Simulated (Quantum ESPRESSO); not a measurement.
The system is IrSe2.

```
Ir Se
1.0
     4.13585    0.00000    0.00000
    -2.06792    3.58175    0.00000
     0.00000    0.00000    4.51820
Ir Se
1 2
Cartesian
  0.0000 0.0000 0.0000
  0.0000 2.3878 0.0000
  2.0679 1.1939 0.0000
```

The cell was built by a generator and needn't be a form met in nature.

- Program: Quantum ESPRESSO 7.5
- Task: relaxation of cell and atoms
- Functional: revPBE
- Dispersion: D3(BJ)
- Potentials or basis: GBRV 1.5 PBE
- Cutoff: 612 eV
- Density cutoff: 4898 eV
- k mesh: 7 × 7 × 5
- Occupations: gaussian, width 0.136 eV
- Spin: no spin polarisation

At the start: pressure 33.7 GPa; volume 22.31 Å³/atom.

How do energy, volume and symmetry change on relaxing?

Over 16 steps the energy falls by 1023.5 meV/atom and the volume is 17.60 Å³/atom (-21.1 %); space group P6/mmm (No. 191, to 0.05 Å).

The path:
| step | energy change (eV) | largest force (eV/Å) | pressure (GPa) | volume (Å³) |
| --- | --- | --- | --- | --- |
| 1 | 0.0000 | 0.0000 | 33.65 | 66.93 |
| 2 | -1.2027 | 0.0000 | 15.23 | 71.56 |
| 3 | -1.7243 | 0.0000 | 1.59 | 76.53 |
| 4 | -1.7665 | 0.0000 | -1.34 | 77.71 |
| 5 | -1.7822 | 0.0000 | -2.57 | 77.88 |
| 6 | -1.8190 | 0.0000 | -4.47 | 77.30 |
| 7 | -1.9252 | 0.0000 | -8.09 | 74.34 |
| 8 | -2.0435 | 0.0000 | -10.69 | 71.09 |
| 9 | -2.2309 | 0.0000 | -12.04 | 67.49 |
| 10 | -2.5036 | 0.0000 | -12.33 | 63.67 |
| 11 | -2.7743 | 0.0000 | -11.50 | 60.02 |
| 12 | -2.9476 | 0.0000 | -8.28 | 56.48 |
| 13 | -2.9908 | 0.0000 | -5.38 | 54.81 |
| 14 | -3.0574 | 0.0000 | -1.46 | 53.16 |
| 15 | -3.0703 | 0.0000 | 0.46 | 52.65 |
| 16 | -3.0706 | 0.0000 | -0.01 | 52.81 |

Final structure:
```
Ir Se
1.0
     4.61038    0.00000    0.00000
    -2.30519    3.99270    0.00000
     0.00000    0.00000    2.86907
Ir Se
1 2
Direct
  0.00000 0.00000 0.00000
  0.33333 0.66667 0.00000
  0.66667 0.33333 0.00000
```

Caveat: the potentials were made for another functional, which shifts forces and pressure; the volume moved by over 15 % at a fixed basis, so the end points are rough.

Timing: the revPBE+D3(BJ) cell relaxation behind this (3 atoms in its input) took 6.8 min on one thread of Intel Xeon 6975P-C (Granite Rapids). The host was shared with other jobs, which can slow a run.
